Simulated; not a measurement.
# MnGe (rocksalt type): the cost of one run

Method: DFT, PBEsol, PAW with the program's default frozen-core files, scalar-relativistic.

**1. The structure to begin with**

The structure is cubic, space group Fm-3m (No. 225). The conventional cell has a = 4.918 Å, b = 4.918 Å, c = 4.918 Å, α = 90.00°, β = 90.00°, γ = 90.00°. Mn (site symmetry m-3m) has 6 Ge at 2.46 Å as nearest neighbours. Ge (site symmetry m-3m) has 6 Mn at 2.46 Å as nearest neighbours.

Structure file:

```cif
data_structure
_symmetry_space_group_name_H-M 'P 1'
_symmetry_Int_Tables_number 1
_cell_length_a 3.4778
_cell_length_b 3.4778
_cell_length_c 3.4778
_cell_angle_alpha 60.000
_cell_angle_beta 60.000
_cell_angle_gamma 60.000
_cell_volume 29.74
loop_
_atom_site_label
_atom_site_type_symbol
_atom_site_fract_x
_atom_site_fract_y
_atom_site_fract_z
_atom_site_occupancy
Mn1 Mn 0.00000 0.00000 0.00000 1
Ge1 Ge 0.50000 0.50000 0.50000 1
```

Atoms are numbered in the order of the input: Mn1, Ge2.

**2. Cell relaxed at zero pressure, PAW**

Contents of input.yaml:

```yaml
crystal:
  lattice:
    - [0.0, 2.4591486088, 2.4591486088]
    - [2.4591486088, 0.0, 2.4591486088]
    - [2.4591486088, 2.4591486088, 0.0]
  atoms:
    - { symbol: Mn, position: [0.0, 0.0, 0.0], spin: 3.0 }
    - { symbol: Ge, position: [0.5, 0.5, 0.5] }
magnetization:
  spin_polarized: true
kpoints:
  mp_grid: { grid: [14, 14, 14] }
scf:
  occupations: { method: fermi_dirac, width: 0.05 }
hamiltonian:
  xc: pbesol
  pseudopotentials: { kind: paw }
output:
  forces: true
  stress: true
relax:
  f_tol: 0.005
  max_steps: 40
  cell: {}
```

Launch:

```
$ dft run input.yaml --threads 2 --pin off --max-ram 7168MiB --backend cpu --events-out ev --progress --plain --runs-dir out
```

What time and memory should one allow on 2 threads of Arm Neoverse V1, shared host?

About 16 s, with a peak of 0.41 GiB.
